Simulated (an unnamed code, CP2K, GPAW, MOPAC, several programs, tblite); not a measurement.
# What cheap methods get right for CaHI

Aim: run CaHI through methods of unlike cost and see what each gets.

Method: no spin polarisation, static lattice; gaps from single points on the cell relaxed beforehand with r²SCAN+rVV10, in MOPAC, tblite, CP2K, the unnamed code, GPAW (versions at each run).

## Step 1: The system as given

It takes space group P4/nmm (No. 129, tetragonal). The conventional cell has a = 4.002 Å, b = 4.002 Å, c = 8.764 Å, α = 90.00°, β = 90.00°, γ = 90.00°. Ca (site symmetry 4mm) is surrounded by 4 H at 2.34 Å and 4 I at 3.24 Å. Around H (site symmetry -4m2) lie 4 Ca at 2.34 Å. Around I (site symmetry 4mm) lie 4 Ca at 3.24 Å.

Coordinates:

```cif
data_structure
_symmetry_space_group_name_H-M 'P 1'
_symmetry_Int_Tables_number 1
_cell_length_a 4.0024
_cell_length_b 4.0024
_cell_length_c 8.7645
_cell_angle_alpha 90.000
_cell_angle_beta 90.000
_cell_angle_gamma 90.000
_cell_volume 140.40
loop_
_atom_site_label
_atom_site_type_symbol
_atom_site_fract_x
_atom_site_fract_y
_atom_site_fract_z
_atom_site_occupancy
Ca1 Ca 0.00000 0.50000 0.13836 1
Ca2 Ca 0.50000 0.00000 0.86164 1
H1 H 0.00000 0.00000 0.00000 1
H2 H 0.50000 0.50000 0.00000 1
I1 I 0.00000 0.50000 0.68229 1
I2 I 0.50000 0.00000 0.31771 1
```

**Question.** The methods are PM6, PM7, GFN1-xTB (tblite), PBE/DZVP, PBE/SZV, coarse PBE, GLLB-SC, PBE, r2SCAN. What gap does r2SCAN give on this cell, and which other methods (full PBE left aside) come nearest to r2SCAN and farthest in gap?

| quantity | value |
| --- | --- |
| r2SCAN | gap 3.66 eV |
| gap: nearest and farthest of the other methods | PBE/DZVP, coarse PBE (about 0.55 eV off); PM7 (+4.56 eV) |

For the gap (full PBE left aside), PBE/DZVP, coarse PBE tie for nearest to r2SCAN; PM7 is farthest. A minimal basis or a coarse cutoff and mesh shifts results by its own error, so closeness to r2SCAN can be chance. Cluster runs see only the k-points that fold onto the zone centre, so their gaps can miss the band edges. GLLB-SC is compared with its derivative discontinuity added. No r2SCAN modulus is at hand, so moduli aren't ranked. CPU times: 1.8 s (coarse PBE), r2SCAN (23 s). r2SCAN is a yardstick, not the truth: it usually gives gaps below the measured ones. Spin-orbit coupling is left out throughout.

Hardware used for the timed runs behind this: 1 to 2 threads of Arm Neoverse V1. The hosts were shared with other jobs. The unnamed code was a development build.
